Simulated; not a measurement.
# TmF: one candidate of a structure search

The task: take a trial cell of TmF to zero force and stress.

Computed with an electronic-structure code (DFT PBE, scalar-relativistic, plane waves, PAW; 4f electrons in the core of a trivalent norm-conserving potential, unless a step's input says otherwise).

2 further runs of the same task are left out: 1 that didn't finish, 1 set aside as unsound or not needed.

### 1 Starting point

The structure is cubic, space group Fd-3m (No. 227). Conventional cell: a = 6.909 Å, b = 6.909 Å, c = 6.909 Å, α = 90.00°, β = 90.00°, γ = 90.00°. Around Tm (site symmetry -43m) lie 4 Tm at 2.99 Å and 4 F at 2.99 Å. F (site symmetry -43m) is surrounded by 4 Tm at 2.99 Å and 4 F at 2.99 Å.

Structure file:

```xyz
4
Lattice="0.0000 3.4547 3.4547 3.4547 0.0000 3.4547 3.4547 3.4547 0.0000" Properties=species:S:1:pos:R:3 pbc="T T T"
Tm    3.4547    3.4547    3.4547
Tm    5.1820    5.1820    5.1820
F     0.0000    0.0000    0.0000
F     1.7273    1.7273    1.7273
```

A structure generator made this guess: species swapped into a database cell of LiZn (Fd-3m, No. 227), with Tm on the Li sites and F on the Zn sites. The dimensions are guesses.

### 2 A first look at the guess

Input file input.yaml:

```yaml
crystal:
  lattice:
    - [0.0, 3.45467758, 3.45467758]
    - [3.45467758, 0.0, 3.45467758]
    - [3.45467758, 3.45467758, 0.0]
  atoms:
    - { symbol: Tm, position: [0.5, 0.5, 0.5] }
    - { symbol: Tm, position: [0.75, 0.75, 0.75] }
    - { symbol: F, position: [0.0, 0.0, 0.0] }
    - { symbol: F, position: [0.25, 0.25, 0.25] }
basis:
  ecutwfc: 690
kpoints:
  mp_grid: { grid: [4, 4, 4] }
hamiltonian:
  xc: pbe
  pseudopotentials:
    kind: paw
    paw: { Tm: "pseudopotentials/pbe/nc/lanthanide_3plus/Tm.nc.paw" }
scf:
  occupations: { method: gaussian, width: 0.1 }
  lower_state_search: "off"
output:
  forces: true
  stress: true
  eigenvalues: true
```

Launch:

```console
> dft run input.yaml --threads 1 --pin off --max-ram 2560MiB --backend cpu --events-out ev --progress --plain --runs-dir out
```

What it wrote, cut to the lines that bear on the results:

```text
Warning: RAYON_NUM_THREADS=1 ignored (pool sized by the plan → 1); use --threads N
Tm: read from a norm-conserving record beside PAW files; such a site has no one-centre terms, and under a hybrid no exact exchange with its core (scaled_semilocal), whatever hamiltonian.pseudopotentials.frozen_core_exchange says
[...]
Pseudopotentials: kind: paw
Pseudopotential: Tm, nc, valence charge 11, recommended cutoff 680.284656 eV (normal), <dir>
Pseudopotential: F, paw, valence charge 7, recommended cutoff 420 eV (normal), F.paw
Functional definition: PBE
[...]
Crystal: 4 atoms, lattice volume = 82.462 Å³
Basis set: ecut = 690 eV, 3383 PW (Γ), exchange–correlation on 90×90×90 points (8 copies of the dense FFT grid, shifted against one another)
Bands: 22, of which v1, the nominal top of the filled ones, is band 18 counted from 1 (17 counted from 0)
Symmetry: 48 space group operations
Space group: Fd-3m (ITA 227), of the structure as read, at distance tolerance 4.4e-5 Å
k-points: 8 of 64
[...]
SCF iter   1: F=—  HF=-4141.853295 eV  |F-HF|=—  |Δ(HF+E_count)|=         —  Δρ=6.00e-1  dr2=4.29e2  ethr=3.10e-3  ⟨swp⟩=5.6  Hψ=800  notcnv=0
[...]
SCF iter  12: F=-4109.357271 eV  HF=-4109.357271 eV  |F-HF|=4.64e-8  |Δ(HF+E_count)|=   3.00e-8  Δρ=8.34e-6  dr2=5.69e-8  ethr=2.78e-10  ⟨swp⟩=6.6  Hψ=797  notcnv=0
[...]
SCF converged after 12 iterations
Free energy (F): -4109.357271 eV
[...]
E sigma→0 (E₀):  -4109.336937 eV
Entropy (-TS):   -0.040668 eV (-10.167 meV/atom)
Fermi energy:    8.522715 eV
[...]
--- Forces (eV/Å), atoms counted from 1 ---
  atom   1  Tm     0.00000000    -0.00000000    -0.00000000
  atom   2  Tm    -0.00000000     0.00000000    -0.00000000
  atom   3  F      0.00000000     0.00000000     0.00000000
  atom   4  F      0.00000000    -0.00000000     0.00000000
[...]
--- Stress (GPa, compression-positive) ---
        4.016584      -0.000000       0.000000
       -0.000000       4.016584      -0.000000
        0.000000       0.000000       4.016584
  P = ⅓ Tr σ = 4.0166 GPa (40.166 kbar)
--- Band table (eV; the first three rows and the last of 8) ---
  k-point 0: bands = ["-45.2330", "-45.0625", "-18.2650", "-18.2650", "-18.2650", "-17.6832", "-17.6832", "-17.6832", "-14.3740", "-14.0715", "3.7002", "3.7002", "3.7002", "4.2113", "4.2113", "4.2113", "5.1602", "8.3081", "8.3081", "9.3575", "9.3575", "9.3575"]
[...]
```

Wall time 5.2 s (1 thread of Intel Xeon at 2.50GHz (Skylake/Cascade Lake), shared host); peak memory 0.37 GiB.

The probe gives pressure 4.0 GPa, largest force 0.00 eV/Å, gap on this mesh none (metal). A cheap, loose relaxation comes first.

### 3 Rough relaxation on the coarse mesh

input.yaml, as its differences from that of step 2:

```diff
@@ -26 +26,6 @@
   eigenvalues: true
+relax:
+  adjacent_minimum: "off"
+  f_tol: 0.04
+  max_steps: 70
+  cell: { stress_tol: 0.4 }
```

Launch:

```console
> dft run input.yaml --threads 1 --pin off --max-ram 2560MiB --backend cpu --events-out ev --progress --plain --runs-dir out
```

What it wrote:

```text
Warning: RAYON_NUM_THREADS=1 ignored (pool sized by the plan → 1); use --threads N
Tm: read from a norm-conserving record beside PAW files; such a site has no one-centre terms, and under a hybrid no exact exchange with its core (scaled_semilocal), whatever hamiltonian.pseudopotentials.frozen_core_exchange says
Engine: dft, x86_64-unknown-linux-gnu
[... 4 set-up lines as earlier in the session ...]
  parameter kappa = 0.804
  parameter beta = 0.06672455060314922
  exchange = pbe_x(kappa = kappa, mu = beta*pi^2/3)
  correlation = pbe_c(beta = beta)
Crystal: 4 atoms, lattice volume = 82.462 Å³
Basis set: ecut = 690 eV, 3383 PW (Γ), exchange–correlation on 90×90×90 points (8 copies of the dense FFT grid, shifted against one another)
Bands: 22, of which v1, the nominal top of the filled ones, is band 18 counted from 1 (17 counted from 0)
[... 2 set-up lines as earlier in the session ...]
k-points: 8 of 64
Non-local potential: Tm, projectors of the file, l = 0: 2, l = 1: 2, l = 2: 2, l = 3: 1
Non-local potential: F, projectors of the file, l = 0: 2, l = 1: 2, l = 2: 1
PAW form: soft (Blöchl's): semilocal exchange-correlation on the pseudo side does not see the compensation charge
PAW one-centre angular grid: F, 110 points (default); XC on 64 Gauss nodes
Initial density: superposition of atomic densities (chi_scale 0.1, normalization cell, long waves kept (reshape's long-wave potential 0.01 eV rms))
Initial wavefunctions: pseudopotential atomic-orbital guess
Functional: x = pbe(κ = 0.804, μ = 0.2195149727645171), c = pbe(β = 0.06672455060314922)
SCF iter   1: F=—  HF=-4141.853294 eV  |F-HF|=—  |Δ(HF+E_count)|=         —  Δρ=6.00e-1  dr2=4.29e2  ethr=3.10e-3  ⟨swp⟩=5.6  Hψ=800  notcnv=0
preconditioner: auto → none  [insulator: Δε(μ)=0.226 eV  Ē_g=5.888 eV  σ=0.100 eV  W_gap=0.72  n_scr=14 (ndim 8)  ℏωp=18.3 eV  f_vac=0.000  D(μ)=4.01/eV (n_scr^D=26)  ε∞_Penn≈10.6]
SCF iter   2: F=—  HF=-4126.090136 eV  |F-HF|=—  |Δ(HF+E_count)|=    1.58e1  Δρ=1.77e-1  dr2=4.13e1  ethr=3.10e-3  ⟨swp⟩=6.5  Hψ=737  notcnv=0  defer=2
SCF iter   3: F=—  HF=-4115.528617 eV  |F-HF|=—  |Δ(HF+E_count)|=    1.06e1  Δρ=1.20e-1  dr2=1.76e1  ethr=3.10e-3  ⟨swp⟩=4.0  Hψ=471  notcnv=0
SCF iter   4: F=—  HF=-4111.173687 eV  |F-HF|=—  |Δ(HF+E_count)|=    4.35e0  Δρ=6.49e-2  dr2=5.73e0  ethr=3.10e-3  ⟨swp⟩=4.5  Hψ=457  notcnv=0
SCF iter   5: F=—  HF=-4109.518547 eV  |F-HF|=—  |Δ(HF+E_count)|=    1.66e0  Δρ=2.00e-2  dr2=5.80e-1  ethr=3.10e-3  ⟨swp⟩=3.1  Hψ=365  notcnv=0
SCF iter   6: F=—  HF=-4109.378614 eV  |F-HF|=—  |Δ(HF+E_count)|=   1.40e-1  Δρ=9.37e-3  dr2=9.67e-2  ethr=1.61e-3  ⟨swp⟩=2.8  Hψ=345  notcnv=0  defer=1
SCF iter   7: F=—  HF=-4109.387859 eV  |F-HF|=—  |Δ(HF+E_count)|=   9.24e-3  Δρ=9.68e-3  dr2=1.23e-1  ethr=2.69e-4  ⟨swp⟩=1.0  Hψ=240  notcnv=0
SCF iter   8: F=—  HF=-4109.362315 eV  |F-HF|=—  |Δ(HF+E_count)|=   2.55e-2  Δρ=3.68e-3  dr2=1.94e-2  ethr=2.69e-4  ⟨swp⟩=2.0  Hψ=226  notcnv=0
SCF iter   9: F=—  HF=-4109.357585 eV  |F-HF|=—  |Δ(HF+E_count)|=   4.73e-3  Δρ=9.73e-4  dr2=1.48e-3  ethr=5.39e-5  ⟨swp⟩=1.5  Hψ=236  notcnv=0
SCF iter  10: F=—  HF=-4109.357189 eV  |F-HF|=—  |Δ(HF+E_count)|=   3.95e-4  Δρ=3.70e-5  dr2=1.04e-6  ethr=4.10e-6  ⟨swp⟩=2.0  Hψ=249  notcnv=0
SCF iter  11: F=—  HF=-4109.357271 eV  |F-HF|=—  |Δ(HF+E_count)|=   8.16e-5  Δρ=1.38e-5  dr2=1.15e-7  ethr=2.89e-9  ⟨swp⟩=2.5  Hψ=317  notcnv=0
SCF iter  12: F=-4109.357271 eV  HF=-4109.357271 eV  |F-HF|=4.63e-8  |Δ(HF+E_count)|=   2.99e-8  Δρ=8.34e-6  dr2=5.68e-8  ethr=2.78e-10  ⟨swp⟩=6.6  Hψ=797  notcnv=0
SCF 1 converged in 12 iterations: F = -4109.357271 eV  dr2 = 5.68e-8
relax step   1: F+E_penalty+E_count = -4109.35727099 eV  Δ(F+E_penalty+E_count) = +0.000e0 eV  max|allowed force component| = 1.446e-17 eV/Å  Δτ_max = 0.0000 Å  P = +4.017 GPa  Ω = 82.462 Å³  (12 SCF iters, dr2 threshold 1.00e-7 eV, accepted)
Crystal: 4 atoms, lattice volume = 95.345 Å³
Basis set: ecut = 690 eV, 3839 PW (Γ), exchange–correlation on 90×90×90 points (8 copies of the dense FFT grid, shifted against one another)
Initial density: handed on by an earlier stage of this run
Initial wavefunctions: those handed on with the density
SCF iter   1: F=—  HF=-4109.821316 eV  |F-HF|=—  |Δ(HF+E_count)|=         —  Δρ=3.05e-2  dr2=1.29e0  ethr=3.10e-3  ⟨swp⟩=7.5  Hψ=920  notcnv=0
preconditioner: auto → Kerker (q_TF=auto, 2.319 Å⁻¹)  [metal: Δε(μ)=0.011 eV  Ē_g=4.749 eV  σ=0.100 eV  W_gap=0.06  n_scr=14 (ndim 8)  ℏωp=15.2 eV  f_vac=0.000  D(μ)=4.40/eV (n_scr^D=50)]
SCF iter   2: F=—  HF=-4109.547565 eV  |F-HF|=—  |Δ(HF+E_count)|=   2.74e-1  Δρ=1.50e-2  dr2=1.90e-1  ethr=3.10e-3  ⟨swp⟩=2.0  Hψ=335  notcnv=0
SCF iter   3: F=—  HF=-4109.502693 eV  |F-HF|=—  |Δ(HF+E_count)|=   4.49e-2  Δρ=6.33e-3  dr2=1.18e-1  ethr=5.29e-4  ⟨swp⟩=2.6  Hψ=312  notcnv=0
SCF iter   4: F=—  HF=-4109.452719 eV  |F-HF|=—  |Δ(HF+E_count)|=   5.00e-2  Δρ=2.56e-3  dr2=5.52e-3  ethr=3.27e-4  ⟨swp⟩=2.0  Hψ=266  notcnv=0
SCF iter   5: F=—  HF=-4109.454199 eV  |F-HF|=—  |Δ(HF+E_count)|=   1.48e-3  Δρ=1.48e-3  dr2=2.45e-3  ethr=1.53e-5  ⟨swp⟩=2.0  Hψ=313  notcnv=0
SCF iter   6: F=—  HF=-4109.453753 eV  |F-HF|=—  |Δ(HF+E_count)|=   4.46e-4  Δρ=2.02e-4  dr2=3.88e-5  ethr=6.80e-6  ⟨swp⟩=2.0  Hψ=230  notcnv=0
SCF iter   7: F=—  HF=-4109.453841 eV  |F-HF|=—  |Δ(HF+E_count)|=   8.79e-5  Δρ=4.13e-5  dr2=1.60e-6  ethr=1.08e-7  ⟨swp⟩=2.0  Hψ=241  notcnv=0
SCF iter   8: F=-4109.453841 eV  HF=-4109.453841 eV  |F-HF|=2.32e-9  |Δ(HF+E_count)|=   4.47e-7  Δρ=4.44e-6  dr2=1.74e-8  ethr=1.11e-9  ⟨swp⟩=5.9  Hψ=766  notcnv=0
SCF 2 converged in 8 iterations: F = -4109.453841 eV  dr2 = 1.74e-8
relax step   2: F+E_penalty+E_count = -4109.45384129 eV  Δ(F+E_penalty+E_count) = -9.657e-2 eV  max|allowed force component| = 2.833e-17 eV/Å  Δτ_max = 0.0000 Å  P = -0.984 GPa  Ω = 95.345 Å³  energy of the carried Pulay correction = -1.785e-2 eV  (8 SCF iters, dr2 threshold 4.00e-7 eV, accepted)
Crystal: 4 atoms, lattice volume = 92.503 Å³
iter 1 solved again at ethr=1.85e-4 eV; its pass at ethr=3.10e-3 eV (dr2=6.66e-2 eV) is discarded
SCF iter   1: F=—  HF=-4109.481786 eV  |F-HF|=—  |Δ(HF+E_count)|=         —  Δρ=7.18e-3  dr2=6.63e-2  ethr=1.85e-4  ⟨swp⟩=1.0  Hψ=1013  notcnv=0
preconditioner: auto → Kerker (q_TF=auto, 2.331 Å⁻¹)  [metal: Δε(μ)=0.037 eV  Ē_g=3.727 eV  σ=0.100 eV  W_gap=0.20  n_scr=14 (ndim 8)  ℏωp=15.4 eV  f_vac=0.000  D(μ)=5.32/eV (n_scr^D=58)]
SCF iter   2: F=—  HF=-4109.469962 eV  |F-HF|=—  |Δ(HF+E_count)|=   1.18e-2  Δρ=3.99e-3  dr2=8.66e-3  ethr=1.84e-4  ⟨swp⟩=2.0  Hψ=268  notcnv=0
SCF iter   3: F=—  HF=-4109.468019 eV  |F-HF|=—  |Δ(HF+E_count)|=   1.94e-3  Δρ=1.33e-3  dr2=4.45e-3  ethr=2.41e-5  ⟨swp⟩=2.0  Hψ=279  notcnv=0
SCF iter   4: F=—  HF=-4109.466353 eV  |F-HF|=—  |Δ(HF+E_count)|=   1.67e-3  Δρ=4.67e-4  dr2=6.82e-4  ethr=1.24e-5  ⟨swp⟩=2.0  Hψ=211  notcnv=0
SCF iter   5: F=—  HF=-4109.466123 eV  |F-HF|=—  |Δ(HF+E_count)|=   2.30e-4  Δρ=8.13e-5  dr2=1.26e-5  ethr=1.89e-6  ⟨swp⟩=2.1  Hψ=247  notcnv=0
SCF iter   6: F=—  HF=-4109.466199 eV  |F-HF|=—  |Δ(HF+E_count)|=   7.57e-5  Δρ=1.53e-5  dr2=2.13e-7  ethr=1.11e-9  ⟨swp⟩=4.4  Hψ=926  notcnv=0
SCF iter   7: F=-4109.466199 eV  HF=-4109.466199 eV  |F-HF|=1.21e-8  |Δ(HF+E_count)|=   1.82e-7  Δρ=4.82e-6  dr2=1.76e-8  ethr=5.92e-10  ⟨swp⟩=2.0  Hψ=673  notcnv=0
SCF 3 converged in 7 iterations: F = -4109.466199 eV  dr2 = 1.76e-8
relax step   3: F+E_penalty+E_count = -4109.46619871 eV  Δ(F+E_penalty+E_count) = -1.236e-2 eV  max|allowed force component| = 2.660e-17 eV/Å  Δτ_max = 0.0000 Å  P = +0.022 GPa  Ω = 92.503 Å³  energy of the carried Pulay correction = -1.414e-2 eV  (7 SCF iters, dr2 threshold 4.00e-7 eV, accepted)
Initial wavefunctions: pseudopotential atomic-orbital guess (no wavefunctions were taken with the density)
iter 1 solved again at ethr=7.50e-8 eV; its pass at ethr=3.10e-3 eV (dr2=2.70e-5 eV) is discarded
SCF iter   1: F=—  HF=-4109.490881 eV  |F-HF|=—  |Δ(HF+E_count)|=         —  Δρ=6.05e-4  dr2=2.11e-5  ethr=7.50e-8  ⟨swp⟩=3.4  Hψ=1323  notcnv=0
preconditioner: auto → Kerker (q_TF=auto, 2.331 Å⁻¹)  [metal: Δε(μ)=0.037 eV  Ē_g=3.909 eV  σ=0.100 eV  W_gap=0.21  n_scr=14 (ndim 8)  ℏωp=15.4 eV  f_vac=0.000  D(μ)=5.15/eV (n_scr^D=58)]
SCF iter   2: F=—  HF=-4109.491088 eV  |F-HF|=—  |Δ(HF+E_count)|=   2.07e-4  Δρ=3.14e-4  dr2=5.66e-6  ethr=5.86e-8  ⟨swp⟩=1.6  Hψ=261  notcnv=0
SCF iter   3: F=—  HF=-4109.491164 eV  |F-HF|=—  |Δ(HF+E_count)|=   7.56e-5  Δρ=6.16e-6  dr2=1.56e-8  ethr=1.57e-8  ⟨swp⟩=2.0  Hψ=308  notcnv=0
SCF iter   4: F=—  HF=-4109.491241 eV  |F-HF|=—  |Δ(HF+E_count)|=   7.70e-5  Δρ=3.94e-6  dr2=1.00e-8  ethr=7.11e-12  ⟨swp⟩=5.0  Hψ=694  notcnv=0
SCF iter   5: F=-4109.491241 eV  HF=-4109.491241 eV  |F-HF|=3.71e-10  |Δ(HF+E_count)|=   1.64e-9  Δρ=1.11e-6  dr2=5.84e-10  ethr=7.11e-12  ⟨swp⟩=3.0  Hψ=704  notcnv=0
SCF 4 converged in 5 iterations: F = -4109.491241 eV  dr2 = 5.84e-10
relax step   4: F+E_penalty+E_count = -4109.49124061 eV  Δ(F+E_penalty+E_count) = -2.504e-2 eV  max|allowed force component| = 2.718e-17 eV/Å  Δτ_max = 0.0000 Å  P = +0.394 GPa  Ω = 92.503 Å³  stress off target by 3.94e-1 GPa  SCF on the basis re-selected at this cell (its energy is not comparable with the rows above)  (5 SCF iters)
basis re-selected at this cell: Δ(F+E_penalty+E_count) = -2.504e-2 eV, ΔP = +0.372 GPa vs the last step (what re-selecting the basis moved, of the pressure what is left beyond the Pulay correction that the steps carried, after the strain that the cell walked since its last selection, with what the two solves' SCF thresholds leave and, on support functions, any second-order correction that the steps lacked; it is no measure of the basis error at this ecutwfc). This SCF's stress stands 3.94e-1 GPa from its target on what of the cell is left free (relax.cell.stress_tol is 4.00e-1 GPa) and its largest allowed force component is 2.72e-17 eV/Å (relax.f_tol is 4.00e-2 eV/Å): within both
SCF converged after 5 iterations
Free energy (F): -4109.491241 eV
Harris-Foulkes:  -4109.491241 eV  (|F-HF|=3.71e-10)
Internal energy: -4109.465470 eV  (E = F + TS)
E sigma→0 (E₀):  -4109.478355 eV
Entropy (-TS):   -0.025771 eV (-6.443 meV/atom)
Fermi energy:    7.188456 eV
--- Per-component energies (eV) ---
  E_band       = -418.700791
  E_kinetic    = 1025.391384
  E_local      = -2468.715215  (includes V_loc(G=0)·N_el)
  E_nonlocal   = 112.607711
  E_hartree    = 831.076833
  E_xc         = -789.280911
  E_vxc        = -620.004559  (∫ρ·V_xc dr)
  E_paw        = -399.438367  (= ΣΔE_a)
  E_vpaw       = -130.133396  (= ΣTr[D̂ρ^β])
  E_aug_tail   = 0.000353  (compensation charges beyond the density's cutoff)
  E_ewald      = -2421.107258
  E_smearing   = -0.025771  (= −TS)
  E_closure    = 0.000000  (closes the sum)
  Σ components = -4109.491241   (vs F -4109.491241, Δ=0.00e0)
--- Forces (eV/Å), atoms counted from 1 ---
  atom   1  Tm    -0.00000000     0.00000000    -0.00000000
  atom   2  Tm    -0.00000000    -0.00000000    -0.00000000
  atom   3  F     -0.00000000    -0.00000000    -0.00000000
  atom   4  F      0.00000000     0.00000000    -0.00000000
  max |Σ_I F_I| component: 1.27e-17 eV/Å
--- Stress (GPa, compression-positive) ---
        0.394365       0.000000       0.000000
        0.000000       0.394365       0.000000
        0.000000       0.000000       0.394365
  P = ⅓ Tr σ = 0.3944 GPa (3.944 kbar)
--- Band table (eV; the first three rows and the last of 8) ---
  k-point 0: bands = ["-46.7821", "-46.6748", "-19.7169", "-19.7169", "-19.7169", "-19.2946", "-19.2946", "-19.2946", "-15.1723", "-14.9546", "2.9328", "2.9328", "2.9328", "3.3473", "3.3473", "3.3473", "3.7929", "7.1608", "7.1608", "7.8319", "7.8319", "7.8319"]
  k-point 1: bands = ["-46.7709", "-46.6861", "-19.7393", "-19.7393", "-19.7113", "-19.3071", "-19.2712", "-19.2712", "-15.1419", "-14.9762", "2.4706", "2.8164", "2.8164", "3.3293", "3.4363", "3.4363", "5.1005", "7.3803", "7.5469", "7.5469", "7.7937", "7.7937"]
  k-point 2: bands = ["-46.7554", "-46.7017", "-19.7598", "-19.7598", "-19.7083", "-19.3167", "-19.2498", "-19.2498", "-15.1032", "-15.0071", "2.2219", "2.7264", "2.7264", "3.5103", "3.5103", "3.5341", "6.2651", "7.0684", "7.6019", "7.6019", "8.1253", "8.1253"]
  k-point 7: bands = ["-46.7286", "-46.7286", "-19.8065", "-19.8065", "-19.5100", "-19.5100", "-19.2071", "-19.2071", "-15.0541", "-15.0541", "2.5341", "2.5341", "3.1117", "3.1117", "3.6117", "3.6117", "6.5687", "6.5687", "7.1983", "7.1983", "8.4705", "8.4705"]
--- Relaxed structure (3 steps of the walk, 3 accepted, 1 SCFs on fresh bases) ---
  F+E_penalty+E_count = -4109.49124061 eV   max|allowed force component| = 2.718e-17 eV/Å   (the final SCF, on the basis selected at the relaxed cell)
  cell:  # Å, volume = 92.5025 Å³
    - [-2.394824855460927e-33, 3.589559792763731, 3.589559792763731]
    - [3.589559792763731, -6.114446439474704e-34, 3.589559792763731]
    - [3.589559792763731, 3.589559792763731, 4.076297626316471e-34]
  atoms:
    - { symbol: Tm, position: [0.5, 0.5, 0.5] }
    - { symbol: Tm, position: [0.75, 0.75, 0.75] }
    - { symbol: F, position: [-2.134121172707928e-33, 1.977328596753876e-33, 1.1492315104187724e-33] }
    - { symbol: F, position: [0.25, 0.25, 0.25] }
```

It took 19 s on 1 thread of Intel Xeon at 2.50GHz (Skylake/Cascade Lake), shared host; peak memory 0.39 GiB.

Step by step:

| step | energy from step 1 (eV/cell) | largest force component (eV/Å) | pressure (GPa) | volume (Å³) |
| --- | --- | --- | --- | --- |
| 1 | 0.0000 | 0.0000 | 4.02 | 82.46 |
| 2 | -0.0966 | 0.0000 | -0.98 | 95.34 |
| 3 | -0.1089 | 0.0000 | 0.02 | 92.50 |
| 4 | -0.1340 | 0.0000 | 0.39 | 92.50 |

Step 1 is the start. Step 4 repeats the geometry before it on a plane-wave basis chosen anew for that cell, so its energy need not be comparable with the rows above.

Lengths and angles in the start's conventional setting:

|  | before | after | change |
| --- | --- | --- | --- |
| a (Å) | 6.909 | 7.179 | +3.9 % |
| b (Å) | 6.909 | 7.179 | +3.9 % |
| c (Å) | 6.909 | 7.179 | +3.9 % |
| volume (Å³/atom) | 20.62 | 23.13 | +12.2 % |
| shortest distance (Å) | 2.992 | 3.109 | +3.9 % |
| space group (0.01 Å) | Fd-3m | Fd-3m | same |

The run keeps the 48 symmetry operations of the start, so it could not have lowered the symmetry.

[end of part 1 of 2]
